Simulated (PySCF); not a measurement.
# C4H14AsB: NMR shifts at several levels of theory, part 2 of 2

PySCF 2.14.0. Atoms count from 0. Earlier steps stand in the parts before.

### 7 NMR shieldings: BP86/pcSseg-1

The job: settings as JSON, then the geometry in Å.

```
{"job": {"kind": "nmr", "xc": "BP86", "basis": "pcSseg-1", "pop": false}, "charge": 0, "multiplicity": 1}
C     -2.720063     0.568347    -1.504906
C     -1.544613     0.578909    -0.539002
C     -0.371833    -0.295339    -0.970327
B      0.859791    -0.445140     0.056212
C      2.143091    -1.269832    -0.462024
As     1.618592     1.543617     0.401420
H     -3.546718     1.209276    -1.159581
H     -2.417599     0.922612    -2.504061
H     -3.118491    -0.451762    -1.628992
H     -1.884169     0.260744     0.462500
H     -1.205229     1.626034    -0.409254
H     -0.019223     0.025818    -1.969924
H     -0.741159    -1.328278    -1.125718
H      0.532700    -0.678841     1.219551
H      1.827300    -2.320625    -0.588890
H      2.994170    -1.286789     0.238526
H      2.518550    -0.940219    -1.446265
H      0.871933     2.550062     1.246729
H      2.950691     1.622975     1.110771
H      1.949617     2.454322    -0.763110
```

Method: GIAO BP86/pcSseg-1 NMR shielding, non-relativistic, gas phase.

The program printed:

```text
coarse grid: 67840 points
cycle   1  E = -2421.3792931612  dE = -6.994e-01  |g| = 1.156e+00  |ddm| = 3.846e+00
cycle   2  E = -2420.8254784256  dE =  5.538e-01  |g| = 1.738e+00  |ddm| = 2.863e+00
cycle   3  E = -2421.5493217876  dE = -7.238e-01  |g| = 3.067e-01  |ddm| = 2.482e+00
cycle   4  E = -2421.5763991851  dE = -2.708e-02  |g| = 1.065e-01  |ddm| = 5.251e-01
cycle   5  E = -2421.5785917509  dE = -2.193e-03  |g| = 4.549e-02  |ddm| = 1.285e-01
cycle   6  E = -2421.5791305961  dE = -5.388e-04  |g| = 5.480e-03  |ddm| = 4.669e-02
cycle   7  E = -2421.5791367381  dE = -6.142e-06  |g| = 1.264e-03  |ddm| = 6.920e-03
final grid: 144328 points
cycle   8  E = -2421.5791725238  dE =  3.073e-07  |g| = 1.701e-03  |ddm| = 4.866e-03
cycle   9  E = -2421.5791720502  dE =  4.736e-07  |g| = 2.481e-03  |ddm| = 3.888e-03
cycle  10  E = -2421.5791734119  dE = -1.362e-06  |g| = 1.877e-04  |ddm| = 2.184e-03
cycle  11  E = -2421.5791734581  dE = -4.617e-08  |g| = 3.929e-05  |ddm| = 2.557e-04
cycle  12  E = -2421.5791734584  dE = -3.333e-10  |g| = 7.301e-06  |ddm| = 4.381e-05
converged SCF energy = -2421.5791734584

GIAO shielding tensors (ppm)
atom      isotropic    diamagn.    paramagn.     s11        s22        s33       span
  0 C      158.699     244.094     -85.394    143.625    150.966    181.507     37.881
  1 C      148.087     247.771     -99.684    136.714    144.801    162.747     26.032
  2 C      149.168     250.301    -101.133    134.866    142.538    170.101     35.235
  3 B      103.535     186.008     -82.473     75.673    113.586    121.346     45.673
  4 C      173.772     248.279     -74.507    164.894    174.127    182.296     17.402
  5 As    1621.516    2879.654   -1258.138   1556.027   1588.417   1720.104    164.077
  6 H       30.047      27.045       3.002     25.507     27.453     37.180     11.673
  7 H       30.359      28.481       1.878     26.586     28.877     35.615      9.029
  8 H       30.305      28.374       1.931     26.576     28.348     35.991      9.415
  9 H       29.709      32.415      -2.706     24.851     30.484     33.793      8.942
 10 H       30.445      33.346      -2.901     24.290     32.178     34.866     10.576
 11 H       30.751      33.395      -2.644     27.654     31.241     33.357      5.703
 12 H       30.461      32.905      -2.445     26.024     30.642     34.716      8.693
 13 H       28.016      30.164      -2.148     26.053     26.754     31.242      5.189
 14 H       30.770      29.731       1.040     26.425     28.235     37.651     11.225
 15 H       31.115      29.853       1.261     26.568     29.365     37.410     10.842
 16 H       31.210      30.400       0.810     28.039     29.589     36.001      7.962
 17 H       27.122      29.891      -2.769     20.178     22.196     38.990     18.812
 18 H       27.759      29.241      -1.482     21.603     22.016     39.659     18.055
 19 H       27.712      29.773      -2.061     21.446     22.549     39.142     17.696
```

It took 46 s on 1 thread, shared host.

Key values: δ C1 31.7, C2 30.6, C0 21.0, C4 6.0, H17 3.73, H13 3.25 ppm (means over like atoms).

### 8 NMR shieldings: OPBE/pcSseg-1

The job, as its differences from that of step 7:

```diff
@@ -1,2 +1,2 @@
-{"job": {"kind": "nmr", "xc": "BP86", "basis": "pcSseg-1", "pop": false}, "charge": 0, "multiplicity": 1}
+{"job": {"kind": "nmr", "xc": "OPBE", "basis": "pcSseg-1", "pop": false}, "charge": 0, "multiplicity": 1}
 C     -2.720063     0.568347    -1.504906
```

With the program's defaults for keys left out, this is: GIAO OPBE/pcSseg-1 NMR shielding, non-relativistic, gas phase.

The program printed:

```text
coarse grid: 67840 points
cycle   1  E = -2421.7044289814  dE = -7.516e-01  |g| = 9.575e-01  |ddm| = 3.843e+00
cycle   2  E = -2421.3122037152  dE =  3.922e-01  |g| = 1.415e+00  |ddm| = 2.734e+00
cycle   3  E = -2421.8538641014  dE = -5.417e-01  |g| = 2.215e-01  |ddm| = 2.200e+00
cycle   4  E = -2421.8674621542  dE = -1.360e-02  |g| = 8.787e-02  |ddm| = 3.869e-01
cycle   5  E = -2421.8691833896  dE = -1.721e-03  |g| = 3.029e-02  |ddm| = 1.071e-01
cycle   6  E = -2421.8694169005  dE = -2.335e-04  |g| = 4.504e-03  |ddm| = 3.001e-02
cycle   7  E = -2421.8694209938  dE = -4.093e-06  |g| = 1.115e-03  |ddm| = 6.132e-03
final grid: 144328 points
cycle   8  E = -2421.8694861237  dE = -1.051e-07  |g| = 1.371e-03  |ddm| = 5.061e-03
cycle   9  E = -2421.8694856676  dE =  4.561e-07  |g| = 1.874e-03  |ddm| = 3.546e-03
cycle  10  E = -2421.8694866667  dE = -9.991e-07  |g| = 1.744e-04  |ddm| = 2.056e-03
cycle  11  E = -2421.8694866748  dE = -8.053e-09  |g| = 2.928e-05  |ddm| = 2.523e-04
cycle  12  E = -2421.8694866750  dE = -2.256e-10  |g| = 1.203e-05  |ddm| = 4.402e-05
converged SCF energy = -2421.8694866750

GIAO shielding tensors (ppm)
atom      isotropic    diamagn.    paramagn.     s11        s22        s33       span
  0 C      164.777     244.396     -79.619    150.823    157.162    186.345     35.521
  1 C      155.494     248.035     -92.541    144.706    152.164    169.613     24.907
  2 C      157.693     250.827     -93.134    145.231    150.981    176.868     31.638
  3 B      112.542     186.124     -73.582     86.658    122.302    128.666     42.007
  4 C      179.074     248.929     -69.855    170.793    179.269    187.159     16.366
  5 As    1630.364    2881.615   -1251.251   1563.924   1594.324   1732.845    168.921
  6 H       30.055      27.151       2.904     25.432     27.381     37.354     11.922
  7 H       30.372      28.399       1.973     26.465     28.845     35.806      9.341
  8 H       30.313      28.273       2.041     26.448     28.322     36.171      9.723
  9 H       29.736      32.335      -2.599     24.685     30.435     34.088      9.403
 10 H       30.452      33.200      -2.748     24.108     32.316     34.933     10.825
 11 H       30.757      33.528      -2.771     27.370     31.153     33.748      6.378
 12 H       30.458      32.981      -2.523     25.752     30.534     35.089      9.337
 13 H       28.130      29.864      -1.735     26.260     26.813     31.316      5.055
 14 H       30.763      29.809       0.954     26.299     28.174     37.816     11.517
 15 H       31.111      29.950       1.161     26.435     29.236     37.661     11.225
 16 H       31.200      30.435       0.765     27.866     29.496     36.237      8.371
 17 H       27.064      29.821      -2.756     20.166     22.134     38.892     18.726
 18 H       27.672      29.210      -1.538     21.513     21.931     39.572     18.059
 19 H       27.616      29.724      -2.108     21.358     22.458     39.032     17.674
```

It took 48 s on 1 thread, shared host.

This run: δ C1 29.6, C2 27.4, C0 20.4, C4 6.1, H17 3.78, H13 3.10 ppm (means over like atoms).

### 9 Side by side: NMR shifts

Shifts (ppm) of some atoms, chosen among heavy atoms and hydrogens apart, with basis size and wall time:

```
          run    C1    C2    C0   H13   H10     B3  As5  functions  time
  HF/pcSseg-1  25.3  23.8  19.7  2.49  0.31   -6.2  214        196  19 s
 LDA/pcSseg-1  31.3  32.2  19.9  3.41  0.87   -8.6  256        196  39 s
 PBE/pcSseg-1  31.8  31.0  21.0  3.23  0.83   -9.4  245        196  45 s
BLYP/pcSseg-1  33.2  32.6  21.8  3.19  0.86   -5.7  243        196  42 s
BP86/pcSseg-1  31.7  30.6  21.0  3.25  0.82   -8.3  242        196  46 s
OPBE/pcSseg-1  29.6  27.4  20.4  3.10  0.78  -12.2  246        196  48 s
```

### 10 Outcome

The summary covers parts 1 to 2.

| quantity | value |
| --- | --- |
| point group | C1 |
| rotational constants (main isotopes) | 2.88, 1.11, 0.85 GHz |
| 13C shifts against TMS (HF/pcSseg-1) | 25.3, 23.8, 19.7, 5.4 ppm |
| 1H shifts against TMS (HF/pcSseg-1, means over atoms taken as alike) | 3.60, 2.49, 1.22, 1.02, 0.47, 0.31, 0.12, 0.06 ppm |
| 11B shifts against BF3·OEt2 (HF/pcSseg-1) | -6.2 ppm |
| 75As shifts against AsH3 (HF/pcSseg-1) | 214 ppm |
| range of the shift of As5 | 214 to 256 ppm |

Single values in the summary come from the first run of each kind that ended normally (HF/pcSseg-1), which need not be the best level. Over 43 steps the energy fell by 0.470 eV; of the close pairs, B3–As5 changed most, 4.168 to 2.156 Å. At HF/pcSseg-1: The widest tensor belongs to As5: span 164 ppm, with a paramagnetic part of -1110 ppm. Across the 6 runs the shift of As5 moves most, between 214 (HF/pcSseg-1) and 256 ppm (LDA/pcSseg-1). Spin-orbit coupling is left out, which matters for shieldings and couplings at and beside the heavy atoms.
